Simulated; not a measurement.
# Cl2GeH2: molecular dynamics, part 2 of 2

Purpose: to follow the molecule's vibrations and see whether its bonds hold. The start is relaxed first. Runs: 150 steps of 0.5 fs under a Nosé-Hoover thermostat at 500 K; 150 steps of 0.25 fs at constant energy, with velocities drawn for 400 K. SMILES of the start: [Cl][GeH2][Cl].

RHF/def2-SVP. Earlier steps stand in the parts before.

## Step 7: Run 2

150 steps of 0.25 fs at constant energy, with velocities drawn for 400 K, starting from the last frame of an earlier run, with new velocities.

Input file input.yaml:

```yaml
crystal:
  periodic: [false, false, false]
  atoms:
    - { symbol: Ge, position_ang: [-0.003514, -0.004202, 0.001263] }
    - { symbol: H, position_ang: [0.260405, 0.084456, 1.491945] }
    - { symbol: Cl, position_ang: [2.033733, -0.026344, -0.69633] }
    - { symbol: Cl, position_ang: [-1.038736, 1.745957, -0.701246] }
    - { symbol: H, position_ang: [-0.833303, -1.200449, -0.600243] }
basis:
  gaussian: { orbitals: def2-SVP }
hamiltonian:
  xc: hf
md:
  timestep: 0.25
  n_steps: 150
  ensemble: nve
  temperature: 400.0
  initial_velocities: maxwell_boltzmann
  seed: 721632
```

On the command line:

```console
> dft run input.yaml --threads 1 --pin off --max-ram 2048MiB --backend cpu --events-out ev --progress --plain --runs-dir out
```

The log of the run (excerpt; [...] marks lines left out):

```text
Warning: RAYON_NUM_THREADS=1 ignored (pool sized by the plan → 1); use --threads N
[...]
Functional definition: HF
[...]
788 factors; integrals over basis functions are off by at most 3.3e-4 eV
[...]
mean field -81499.67624610 eV, -2995.0578595795 hartree, gradient 2.0e-5 eV, S^2 0.000000; 0 other end points of the search recorded, 0 dependent functions left out
[...]
reference -81499.67624610 eV, -2995.0578595795 hartree; 34, 34 occupied and 44, 44 virtual orbitals, 788 factors
md step     0: t =     0.00 fs  T =   400.0 K  F+E_penalty+E_count = -81499.67624610 eV  E_kin = 0.155112 eV  conserved = -81499.52113410 eV  (31 SCF iters)
[...]
md step    19: t =     4.75 fs  T =   390.7 K  F+E_penalty+E_count = -81499.67268697 eV  E_kin = 0.151525 eV  conserved = -81499.52116209 eV  (25 SCF iters)
[...]
md step    38: t =     9.50 fs  T =   300.5 K  F+E_penalty+E_count = -81499.63758718 eV  E_kin = 0.116543 eV  conserved = -81499.52104429 eV  (25 SCF iters)
[...]
md step    57: t =    14.25 fs  T =   392.8 K  F+E_penalty+E_count = -81499.67345063 eV  E_kin = 0.152302 eV  conserved = -81499.52114818 eV  (25 SCF iters)
[...]
md step    74: t =    18.50 fs  T =   285.6 K  F+E_penalty+E_count = -81499.63188074 eV  E_kin = 0.110759 eV  conserved = -81499.52112172 eV  (25 SCF iters)
md step    75: t =    18.75 fs  T =   289.4 K  F+E_penalty+E_count = -81499.63334484 eV  E_kin = 0.112212 eV  conserved = -81499.52113315 eV  (25 SCF iters)
```

## Step 8: The log goes on: dynamics from the last frame of an earlier run

Output, continued (excerpt; [...] marks lines left out):

```text
md step    76: t =    19.00 fs  T =   292.7 K  F+E_penalty+E_count = -81499.63463198 eV  E_kin = 0.113487 eV  conserved = -81499.52114474 eV  (32 SCF iters)
[...]
md step    94: t =    23.50 fs  T =   118.3 K  F+E_penalty+E_count = -81499.56692250 eV  E_kin = 0.045890 eV  conserved = -81499.52103244 eV  (26 SCF iters)
[...]
md step   112: t =    28.00 fs  T =   342.6 K  F+E_penalty+E_count = -81499.65401946 eV  E_kin = 0.132864 eV  conserved = -81499.52115563 eV  (25 SCF iters)
[...]
md step   130: t =    32.50 fs  T =   490.6 K  F+E_penalty+E_count = -81499.71135890 eV  E_kin = 0.190234 eV  conserved = -81499.52112477 eV  (26 SCF iters)
[...]
md step   148: t =    37.00 fs  T =   369.5 K  F+E_penalty+E_count = -81499.66437900 eV  E_kin = 0.143273 eV  conserved = -81499.52110605 eV  (25 SCF iters)
[...]
md step   149: t =    37.25 fs  T =   342.4 K  F+E_penalty+E_count = -81499.65384884 eV  E_kin = 0.132763 eV  conserved = -81499.52108539 eV  (26 SCF iters)
[...]
md step   150: t =    37.50 fs  T =   317.2 K  F+E_penalty+E_count = -81499.64408596 eV  E_kin = 0.123018 eV  conserved = -81499.52106769 eV  (32 SCF iters)
Total energy: -81499.64408596 eV, -2995.0566777160 hartree
Atom 0 at     0.004733     0.006368    -0.007328 Å, force     0.949162     1.248796     0.961267 eV/Å
Atom 1 at     0.244915     0.094284     1.513622 Å, force    -0.545828    -0.116226    -0.407365 eV/Å
Atom 2 at     2.053379    -0.056988    -0.687787 Å, force    -0.059176     0.102375    -0.311964 eV/Å
Atom 3 at    -1.077568     1.751141    -0.691892 Å, force     0.266963     0.043691     0.097900 eV/Å
Atom 4 at    -0.737300    -1.076507    -0.632300 Å, force    -0.611121    -1.278636    -0.339839 eV/Å
Dipole moment:    -0.217645    -0.349720     0.261804 e Å
```

Wall time 2.9 min (1 thread of Arm Neoverse V2, shared host); peak memory 0.15 GiB.

## Step 9: What the atoms did

One step in 6; energies are changes from step 0:

| time (fs) | T (K) | potential energy change (meV/atom) | total energy change (meV/atom) |
| --- | --- | --- | --- |
| 0.0 | 400 | 0.0 | 0.00 |
| 1.5 | 311 | 6.9 | 0.01 |
| 3.0 | 303 | 7.5 | 0.01 |
| 4.5 | 377 | 1.8 | 0.00 |
| 6.0 | 427 | -2.1 | -0.02 |
| 7.5 | 371 | 2.2 | 0.00 |
| 9.0 | 301 | 7.7 | 0.02 |
| 10.5 | 340 | 4.6 | 0.01 |
| 12.0 | 423 | -1.8 | -0.01 |
| 13.5 | 425 | -1.9 | -0.01 |
| 15.0 | 352 | 3.8 | 0.00 |
| 16.5 | 286 | 8.9 | 0.01 |
| 18.0 | 279 | 9.4 | 0.01 |
| 19.5 | 296 | 8.1 | -0.01 |
| 21.0 | 257 | 11.1 | -0.01 |
| 22.5 | 158 | 18.8 | 0.01 |
| 24.0 | 120 | 21.7 | 0.02 |
| 25.5 | 202 | 15.4 | 0.00 |
| 27.0 | 305 | 7.4 | -0.01 |
| 28.5 | 352 | 3.7 | 0.00 |
| 30.0 | 374 | 2.0 | 0.01 |
| 31.5 | 430 | -2.3 | 0.01 |
| 33.0 | 521 | -9.4 | 0.00 |
| 34.5 | 566 | -12.9 | -0.02 |
| 36.0 | 480 | -6.2 | -0.01 |
| 37.5 | 317 | 6.4 | 0.01 |

time (fs), T (K) and a bar:
```
      0.0        400 ##################
      1.8        302 ############
      3.2        312 ############
      5.0        403 ###################
      6.5        420 ####################
      8.2        327 #############
      9.8        306 ############
     11.5        400 ##################
     13.0        436 #####################
     14.8        366 ################
     16.2        293 ###########
     18.0        279 ##########
     19.5        296 ###########
     21.2        242 #######
     22.8        144 
     24.5        137 
     26.0        240 #######
     27.8        336 ##############
     29.2        362 ################
     31.0        406 ###################
     32.5        491 #########################
     34.2        567 ##############################
     35.8        503 ##########################
     37.5        317 #############
```

## Step 10: Snapshots as a file

Positions (Å) and forces (eV/Å):

```xyz
5
time_fs=4.8 T=391 dE=0.0036
Ge   -0.004    0.004    0.000    0.241   -0.667   -0.828
H     0.242    0.099    1.469   -0.497   -0.115    0.587
Cl    2.033   -0.036   -0.695    0.230    0.135   -0.333
Cl   -1.042    1.739   -0.696   -0.066    0.250   -0.030
H    -0.674   -1.208   -0.694    0.091    0.399    0.603
5
time_fs=9.5 T=301 dE=0.0387
Ge   -0.003    0.011   -0.004    1.145    0.643    1.133
H     0.118    0.088    1.536   -0.336   -0.141   -0.533
Cl    2.034   -0.045   -0.696    0.350    0.322   -0.112
Cl   -1.046    1.733   -0.691   -0.158    0.361   -0.144
H    -0.510   -1.167   -0.685   -1.002   -1.185   -0.344
5
time_fs=14.0 T=405 dE=-0.0020
Ge    0.001    0.018   -0.005    0.028   -1.490   -0.100
H    -0.062    0.052    1.523    0.107   -0.055   -0.228
Cl    2.037   -0.051   -0.697    0.241    0.396    0.101
Cl   -1.050    1.729   -0.687   -0.161    0.423   -0.280
H    -0.513   -1.283   -0.701   -0.215    0.727    0.506
5
time_fs=18.8 T=289 dE=0.0429
Ge    0.004    0.021   -0.006   -0.476   -1.731   -0.585
H    -0.231    0.004    1.475    0.468    0.098    0.508
Cl    2.041   -0.056   -0.698    0.052    0.371    0.256
Cl   -1.056    1.728   -0.684   -0.093    0.498   -0.377
H    -0.571   -1.291   -0.636    0.050    0.765    0.197
5
time_fs=23.5 T=118 dE=0.1093
Ge    0.007    0.020   -0.008   -0.206   -0.019    1.062
H    -0.297   -0.023    1.504    0.806    0.240   -0.178
Cl    2.046   -0.058   -0.697   -0.118    0.282    0.292
Cl   -1.062    1.730   -0.684    0.018    0.520   -0.353
H    -0.639   -1.177   -0.546   -0.501   -1.022   -0.822
5
time_fs=28.0 T=343 dE=0.0222
Ge    0.009    0.018   -0.008   -1.017   -1.123    0.239
H    -0.209   -0.005    1.512    0.628    0.150   -0.170
Cl    2.050   -0.059   -0.695   -0.244    0.186    0.206
Cl   -1.068    1.735   -0.685    0.128    0.431   -0.245
H    -0.766   -1.198   -0.583    0.506    0.355   -0.030
5
time_fs=32.8 T=506 dE=-0.0412
Ge    0.008    0.013   -0.007   -0.795   -0.909   -0.573
H     0.008    0.044    1.497    0.103    0.006    0.276
Cl    2.052   -0.058   -0.691   -0.213    0.127   -0.020
Cl   -1.073    1.742   -0.688    0.209    0.256   -0.074
H    -0.810   -1.171   -0.637    0.696    0.521    0.391
5
time_fs=37.5 T=317 dE=0.0322
Ge    0.005    0.006   -0.007    0.949    1.249    0.961
H     0.245    0.094    1.514   -0.546   -0.116   -0.407
Cl    2.053   -0.057   -0.688   -0.059    0.102   -0.312
Cl   -1.078    1.751   -0.692    0.267    0.044    0.098
H    -0.737   -1.077   -0.632   -0.611   -1.279   -0.340
```

Reading of run 2. The temperature starts at 400 K and averages 338 K in the second half, where it ranges from 117 to 567 K. The total energy strays from its start by at most 0.02 meV/atom, under 0.1 % of the mean kinetic energy, which is good for a step of 0.25 fs. The bonds all hold.

## Step 11: What came out

What follows sums up all 2 parts.

| quantity | value |
| --- | --- |
| relaxation of the start | 4 moves, 0.124 eV lower |
| run 1: length | 150 steps of 0.5 fs |
| run 1: temperature, first and last step | 500 and 605 K |
| run 1: temperature, second half | mean 362 K, from 205 to 628 K |
| run 1: potential energy, second half | +27 meV/atom from this run's first step |
| run 1: largest change of the conserved energy | 0.09 meV/atom |
| run 1: bonds formed or broken | 0 |
| run 2: length | 150 steps of 0.25 fs |
| run 2: temperature, first and last step | 400 and 317 K |
| run 2: temperature, second half | mean 338 K, from 117 to 567 K |
| run 2: potential energy, second half | +5 meV/atom from this run's first step |
| run 2: largest change of the total energy | 0.02 meV/atom |
| run 2: bonds formed or broken | 0 |

**Reading.** Mean temperatures of the second halves: 362 K, 338 K. No bond formed or broke in any run. 38 fs on 5 atoms is far too short and small for converged averages. The nuclei move classically, without zero-point motion, which matters most for hydrogen.
